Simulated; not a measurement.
# C₃H₆BI, SMILES CC1(I)BC1: energies of removing a hydrogen

Computed with an electronic-structure code through its Python package.

The cells in order, each with its output:

**Cell 1**
```python
import dft
```

**Cell 2**
```python
def total_energy(molecule, charge=0, unpaired=0):
    calc = molecule.calculation().basis(gaussian="def2-SVP").functional("B3LYP")
    if charge:
        calc = calc.charge(charge)
    if unpaired:
        calc = calc.spin("collinear", total=unpaired)
    report = calc.run(threads=1, pin="off").report
    if report["published_state_doubts"]:
        print("  doubts:", report["published_state_doubts"])
    return report["free_energy_ev"]
```

**Cell 3**
```python
def without(molecule, index):
    rest = dft.Crystal.molecule()
    for i, site in enumerate(molecule.cartesian_sites):
        if i != index:
            rest = rest.atom(site.symbol, site.position_ang)
    return rest
```

**Cell 4**
```python
geometry_ang = [
    ("C", (-1.2383, -0.558, -0.2002)),
    ("C", (0.2306, -0.3971, -0.1437)),
    ("I", (1.3872, -2.0632, -0.7657)),
    ("B", (0.8731, 0.3946, 1.1476)),
    ("C", (0.8072, 0.9369, -0.3867)),
    ("H", (-1.7997, 0.4109, 0.1733)),
    ("H", (-1.5878, -1.3853, 0.3918)),
    ("H", (-1.5541, -0.6537, -1.2737)),
    ("H", (1.0331, 0.4905, 2.3479)),
    ("H", (1.8292, 0.9816, -0.7772)),
    ("H", (0.0849, 1.7858, -0.4929)),
]
c3h6bi = dft.Crystal.molecule()
for symbol, xyz in geometry_ang:
    c3h6bi = c3h6bi.atom(symbol, xyz)

whole = total_energy(c3h6bi, 0)
hydrogen = total_energy(dft.Crystal.molecule().atom("H", (0, 0, 0)), 0, 1)
print(f"E(molecule) = {whole:.5f} eV, E(H) = {hydrogen:.5f} eV")
for index in [7, 8, 10]:
    radical = total_energy(without(c3h6bi, index), 0, 1)
    print(f"H{index}: homolysis {23.060548 * (radical + hydrogen - whole):.1f} kcal/mol")
```
Output:
```text
E(molecule) = -11983.58634 eV, E(H) = -13.63995 eV
H7: homolysis 103.9 kcal/mol
H8: homolysis 110.3 kcal/mol
H10: homolysis 103.8 kcal/mol
```

What to keep in mind:
- Total energies depend on the basis set; only differences at equal settings carry meaning.
- The geometry is a force-field or estimated start, not a minimum of this method, and the basis set is short of its limit. All parts are taken at fixed geometry, without zero-point energy.
- def2 sets replace the cores of elements past krypton by effective core potentials.
- b3lyp holds the VWN-RPA fit, as in Gaussian; the form of ORCA and Turbomole is b3lyp5.
- The spin-orbit lowering of heavy atoms is left out.
- Timing: 37 s on 1 thread of Arm Neoverse V1, on a shared host, peak memory 0.39 GiB.
